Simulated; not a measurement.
# One shape, several levels: triplet C6H7N

Aim: a comparison of 6 runs (UHF/STO-3G, UHF/6-31G*, U-wB97X/6-31G*, UB3LYP/6-31G*, UCCSD/6-31G*, UCCSD(T)/6-31G*) of triplet C6H7N. 

The calculation is run with an electronic-structure code.

49 further runs of the same task are left out: 49 set aside as unsound or not needed. Runs told in other sessions of the task aren't counted.

## Step 1: The structure to begin with

C6H7N: 14 atoms, total charge 0, spin state triplet. As SMILES of the parent species, `Cc1cccnc1`. Geometry: relaxed at PBE0-D4/def2-TZVP. That shape belongs to the parent species and isn't relaxed for this state.

Bond lengths: C1–C2 1.496 Å, C2–C3 1.390 Å, C3–C4 1.383 Å, C4–C5 1.387 Å, C5–N6 1.327 Å, C2–C7 1.391 Å, N6–C7 1.328 Å, C1–H8 1.093 Å, C1–H9 1.093 Å, C1–H10 1.091 Å, C3–H11 1.086 Å, C4–H12 1.084 Å, C5–H13 1.087 Å, C7–H14 1.088 Å. Some angles: C1–C2–C3 121.9°, C1–C2–C7 121.4°, C3–C2–C7 116.7°, C2–C3–C4 119.5°, C3–C4–C5 118.5°, C4–C5–N6 123.1°, C5–N6–C7 117.5°, C2–C7–N6 124.6°, C2–C1–H8 111.2°, C2–C1–H9 111.2°.

## Step 2: A single-point energy at UHF/STO-3G (run 1)

Contents of in.yaml:

```yaml
crystal:
  periodic: [false, false, false]
  atoms:
    - {symbol: C, position_ang: [0.524950, -1.512410, 1.327200]}
    - {symbol: C, position_ang: [0.224560, -0.405030, 0.367760]}
    - {symbol: C, position_ang: [-1.070980, -0.129080, -0.055040]}
    - {symbol: C, position_ang: [-1.291690, 0.907450, -0.943280]}
    - {symbol: C, position_ang: [-0.202590, 1.643880, -1.386730]}
    - {symbol: "N", position_ang: [1.042560, 1.400960, -0.999040]}
    - {symbol: C, position_ang: [1.235050, 0.401840, -0.145980]}
    - {symbol: H, position_ang: [0.202320, -2.478600, 0.930130]}
    - {symbol: H, position_ang: [0.007360, -1.363200, 2.278590]}
    - {symbol: H, position_ang: [1.594470, -1.574950, 1.533780]}
    - {symbol: H, position_ang: [-1.901330, -0.725030, 0.311300]}
    - {symbol: H, position_ang: [-2.290600, 1.144890, -1.289580]}
    - {symbol: H, position_ang: [-0.339560, 2.465350, -2.084670]}
    - {symbol: H, position_ang: [2.265470, 0.223930, 0.155570]}
basis:
  gaussian: {orbitals: STO-3G}
accuracy: high
hamiltonian: {xc: hf}
magnetization: {spin_polarized: true, initial_magnetization: 2}
output: {orbitals: {seedname: orbitals}}
```

Launch:

```
$ dft run in.yaml --threads 1 --pin off --max-ram 3480MiB --events-out events.jsonl --progress --plain --runs-dir runs
```

What it wrote:

```text
Warning: RAYON_NUM_THREADS=1 ignored (pool sized by the plan → 1); use --threads N
Functional definition: HF
  name "HF"
  exchange = exact_x
  correlation = 0
946 factors; integrals over basis functions are off by at most 2.3e-9 eV
mean field evaluation 1: about -7670.6165 eV, gradient 2.0e1 eV
mean field evaluation 2: about -7670.9896 eV, gradient 2.0e1 eV
mean field evaluation 4: about -7673.7674 eV, gradient 2.3e0 eV
mean field evaluation 8: about -7673.7018 eV, gradient 4.5e-1 eV
mean field evaluation 16: about -7669.2238 eV, gradient 2.3e1 eV
mean field evaluation 32: about -7674.9853 eV, gradient 1.1e0 eV
mean field evaluation 64: about -7675.9463 eV, gradient 1.0e0 eV
mean field evaluation 96: about -7675.5311 eV, gradient 3.2e0 eV
mean field evaluation 128: about -7674.0230 eV, gradient 1.1e1 eV
mean field evaluation 160: about -7673.7105 eV, gradient 6.7e-2 eV
mean field evaluation 192: about -7673.7119 eV, gradient 1.4e-7 eV
mean field -7676.36018813 eV, -282.1010336899 hartree, gradient 2.6e-8 eV, S^2 2.562116; 6 other end points of the search recorded, 0 dependent functions left out
reference -7676.36018813 eV, -282.1010336899 hartree; 26, 24 occupied and 16, 18 virtual orbitals, 946 factors
Total energy: -7676.36018813 eV, -282.1010336899 hartree
```

Run time: 9 s. Hardware: 1 thread of Intel Xeon Platinum 8259CL at 2.50GHz (Skylake/Cascade Lake), shared host; peak memory 0.14 GiB.

## Step 3: A single-point energy at UHF/6-31G(d) (spherical functions) (run 2)

Contents of job.yaml:

```yaml
basis:
  gaussian: {orbitals: 6-31G_st_-spherical.json}
crystal:
  periodic: [false, false, false]
  atoms:
    - symbol: C
      position_ang: [0.524950, -1.512410, 1.327200]
    - symbol: C
      position_ang: [0.224560, -0.405030, 0.367760]
    - symbol: C
      position_ang: [-1.070980, -0.129080, -0.055040]
    - symbol: C
      position_ang: [-1.291690, 0.907450, -0.943280]
    - symbol: C
      position_ang: [-0.202590, 1.643880, -1.386730]
    - symbol: "N"
      position_ang: [1.042560, 1.400960, -0.999040]
    - symbol: C
      position_ang: [1.235050, 0.401840, -0.145980]
    - symbol: H
      position_ang: [0.202320, -2.478600, 0.930130]
    - symbol: H
      position_ang: [0.007360, -1.363200, 2.278590]
    - symbol: H
      position_ang: [1.594470, -1.574950, 1.533780]
    - symbol: H
      position_ang: [-1.901330, -0.725030, 0.311300]
    - symbol: H
      position_ang: [-2.290600, 1.144890, -1.289580]
    - symbol: H
      position_ang: [-0.339560, 2.465350, -2.084670]
    - symbol: H
      position_ang: [2.265470, 0.223930, 0.155570]
total_charge: 0
magnetization: {spin_polarized: true, initial_magnetization: 2}
hamiltonian: {xc: hf}
accuracy: high
output: {orbitals: {seedname: orbitals}}
```

The basis set 6-31G* is read from a file made from the Basis Set Exchange's data (not shown).

Launch:

```
$ dft run job.yaml --threads 1 --pin off --max-ram 3480MiB --events-out events.jsonl --progress --plain --runs-dir runs
```

What it wrote:

```text
Warning: RAYON_NUM_THREADS=1 ignored (pool sized by the plan → 1); use --threads N
Functional definition: HF
  name "HF"
  exchange = exact_x
  correlation = 0
2824 factors; integrals over basis functions are off by at most 5.3e-9 eV
mean field evaluation 1: about -7766.7780 eV, gradient 2.6e1 eV
mean field evaluation 2: about -7766.7814 eV, gradient 2.6e1 eV
mean field evaluation 4: about -7770.7739 eV, gradient 4.0e0 eV
mean field evaluation 8: about -7770.9156 eV, gradient 8.1e-1 eV
mean field evaluation 16: about -7771.7138 eV, gradient 1.5e-2 eV
mean field evaluation 32: about -7770.3774 eV, gradient 6.2e0 eV
mean field evaluation 64: about -7771.1828 eV, gradient 9.6e-1 eV
mean field evaluation 96: about -7771.3764 eV, gradient 9.1e-1 eV
mean field -7771.71496018 eV, -285.6052569291 hartree, gradient 8.0e-8 eV, S^2 2.352332; 2 other end points of the search recorded, 0 dependent functions left out
reference -7771.71496018 eV, -285.6052569291 hartree; 26, 24 occupied and 86, 88 virtual orbitals, 2824 factors
Total energy: -7771.71496018 eV, -285.6052569291 hartree
```

Wall time 30 s (1 thread of Intel Xeon Platinum 8259CL at 2.50GHz (Skylake/Cascade Lake), shared host); peak memory 0.55 GiB.

Runs 3 to 4 aren't shown in full; the table further down has their settings and results.

## Step 4: The energy at UCCSD/6-31G(d) (spherical functions) (run 5)

Contents of input.yaml:

```yaml
crystal:
  periodic: [false, false, false]
  atoms:
    - {symbol: C, position_ang: [0.524950, -1.512410, 1.327200]}
    - {symbol: C, position_ang: [0.224560, -0.405030, 0.367760]}
    - {symbol: C, position_ang: [-1.070980, -0.129080, -0.055040]}
    - {symbol: C, position_ang: [-1.291690, 0.907450, -0.943280]}
    - {symbol: C, position_ang: [-0.202590, 1.643880, -1.386730]}
    - {symbol: "N", position_ang: [1.042560, 1.400960, -0.999040]}
    - {symbol: C, position_ang: [1.235050, 0.401840, -0.145980]}
    - {symbol: H, position_ang: [0.202320, -2.478600, 0.930130]}
    - {symbol: H, position_ang: [0.007360, -1.363200, 2.278590]}
    - {symbol: H, position_ang: [1.594470, -1.574950, 1.533780]}
    - {symbol: H, position_ang: [-1.901330, -0.725030, 0.311300]}
    - {symbol: H, position_ang: [-2.290600, 1.144890, -1.289580]}
    - {symbol: H, position_ang: [-0.339560, 2.465350, -2.084670]}
    - {symbol: H, position_ang: [2.265470, 0.223930, 0.155570]}
basis:
  gaussian:
    orbitals: 6-31G_st_-spherical.json
total_charge: 0
magnetization:
  spin_polarized: true
  initial_magnetization: 2
correlation:
  method: ccsd
  frozen_orbitals: {C: 1, H: 0, "N": 1}
accuracy: high
scf:
  omitted_lower_state_checks: [cluster_reference, increment]
```

The basis set 6-31G* is read from a file made from the Basis Set Exchange's data (not shown).

Launch:

```
$ dft run input.yaml --threads 1 --pin off --max-ram 3480MiB --events-out events.jsonl --progress --plain --runs-dir runs
```

What it wrote (excerpt; [...] marks lines left out):

```text
Warning: RAYON_NUM_THREADS=1 ignored (pool sized by the plan → 1); use --threads N
Functional definition: HF
  name "HF"
[...]
2824 factors; integrals over basis functions are off by at most 5.3e-9 eV
[...]
mean field -7771.71496018 eV, -285.6052569291 hartree, gradient 8.8e-8 eV, S^2 2.352332; 5 other end points of the search recorded, 0 dependent functions left out
7 core orbitals not correlated: weight in the atoms' cores, before any rotation towards them, 1.000 or more for the frozen orbitals, at most 0.000 for the correlated occupied ones
reference -7771.71496018 eV, -285.6052569291 hartree; 19, 17 occupied and 86, 88 virtual orbitals, 2824 factors
second order -22.63738682 eV of doubles, -0.00000000 eV of singles
cycle   1  -23.66884897 eV  change    -1.0e0 eV  update   1.4e-1
[...]
cycle  44  -24.88776483 eV  change   -2.0e-9 eV  update   1.3e-9
Total energy: -7796.60272501 eV, -286.5198654171 hartree
Checks for a lower state left out: cluster_reference, increment
```

Run time: 4.9 min. Hardware: 1 thread of Intel Xeon Platinum 8259CL at 2.50GHz (Skylake/Cascade Lake), shared host; peak memory 2.7 GiB.

## Step 5: A single-point energy at UCCSD(T)/6-31G(d) (spherical functions) (run 6)

Contents of run.yaml:

```yaml
crystal:
  periodic: [false, false, false]
  atoms:
    - {symbol: C, position_ang: [0.524950, -1.512410, 1.327200]}
    - {symbol: C, position_ang: [0.224560, -0.405030, 0.367760]}
    - {symbol: C, position_ang: [-1.070980, -0.129080, -0.055040]}
    - {symbol: C, position_ang: [-1.291690, 0.907450, -0.943280]}
    - {symbol: C, position_ang: [-0.202590, 1.643880, -1.386730]}
    - {symbol: N, position_ang: [1.042560, 1.400960, -0.999040]}
    - {symbol: C, position_ang: [1.235050, 0.401840, -0.145980]}
    - {symbol: H, position_ang: [0.202320, -2.478600, 0.930130]}
    - {symbol: H, position_ang: [0.007360, -1.363200, 2.278590]}
    - {symbol: H, position_ang: [1.594470, -1.574950, 1.533780]}
    - {symbol: H, position_ang: [-1.901330, -0.725030, 0.311300]}
    - {symbol: H, position_ang: [-2.290600, 1.144890, -1.289580]}
    - {symbol: H, position_ang: [-0.339560, 2.465350, -2.084670]}
    - {symbol: H, position_ang: [2.265470, 0.223930, 0.155570]}
basis:
  gaussian: {orbitals: 6-31G_st_-spherical.json}
magnetization: {spin_polarized: true, initial_magnetization: 2}
correlation: {method: ccsd_t, frozen_orbitals: {C: 1, H: 0, "N": 1}}
accuracy: high
scf: {omitted_lower_state_checks: [cluster_reference, increment]}
```

The basis set 6-31G* is read from a file made from the Basis Set Exchange's data (not shown).

Launch:

```
$ dft run run.yaml --threads 1 --pin off --max-ram 3480MiB --events-out events.jsonl --progress --plain --runs-dir runs
```

What it wrote (excerpt; [...] marks lines left out):

```text
Warning: RAYON_NUM_THREADS=1 ignored (pool sized by the plan → 1); use --threads N
Functional definition: HF
  name "HF"
[...]
2824 factors; integrals over basis functions are off by at most 5.3e-9 eV
[...]
mean field -7771.71496018 eV, -285.6052569291 hartree, gradient 8.8e-8 eV, S^2 2.352332; 5 other end points of the search recorded, 0 dependent functions left out
7 core orbitals not correlated: weight in the atoms' cores, before any rotation towards them, 1.000 or more for the frozen orbitals, at most 0.000 for the correlated occupied ones
reference -7771.71496018 eV, -285.6052569291 hartree; 19, 17 occupied and 86, 88 virtual orbitals, 2824 factors
second order -22.63738682 eV of doubles, -0.00000000 eV of singles
cycle   1  -23.66884897 eV  change    -1.0e0 eV  update   1.4e-1
[...]
cycle  44  -24.88776483 eV  change   -2.0e-9 eV  update   1.3e-9
perturbative correction -0.96303627 eV, -0.0353909303 hartree
Total energy: -7797.56576129 eV, -286.5552563474 hartree
Checks for a lower state left out: cluster_reference, increment
```

Run time: 6.7 min. Hardware: 1 thread of Intel Xeon Platinum 8259CL at 2.50GHz (Skylake/Cascade Lake), shared host; peak memory 2.7 GiB.

## Step 6: The series

```
run                                  level  frozen core orbitals  energy (Eh)  HOMO energy (eV)   ⟨S²⟩  wall time
  1                             UHF/STO-3G                     –  -282.101034             -4.36  2.562        9 s
  2       UHF/6-31G* (spherical functions)                     –  -285.605257             -5.49  2.352       30 s
  3   U-wB97X/6-31G* (spherical functions)                     –  -287.354336             -4.97  2.049    5.7 min
  4    UB3LYP/6-31G* (spherical functions)                     –  -287.436745             -2.52  2.019    1.7 min
  5     UCCSD/6-31G* (spherical functions)                     7  -286.519865                 –  2.352    4.9 min
  6  UCCSD(T)/6-31G* (spherical functions)                     7  -286.555256                 –  2.352    6.7 min
```

## Step 7: Summary of results

| quantity | value |
| --- | --- |
| run 6: total energy | -286.55526 Eh |
| run 6: correlation energy (7 core orbitals frozen) | -950.0 mEh |
| run 6: (T) correction | -35.39 mEh |
| run 6: ⟨S²⟩ of the reference determinant | 2.352 |
| run 6: T1 diagnostic | 0.030 |

In words: Below the UHF energy at the same shape and in the same basis (6-31G*): UCCSD -914.6 mEh; UCCSD(T) -950.0 mEh. Totals of different functionals can't be ranked against each other. In run 1 the basis is minimal, so the values are rough. Spin contamination of the reference: run 1 ⟨S²⟩ = 2.56, run 2 ⟨S²⟩ = 2.35, run 5 ⟨S²⟩ = 2.35, run 6 ⟨S²⟩ = 2.35. All runs together took 20 min, the longest 6.7 min.
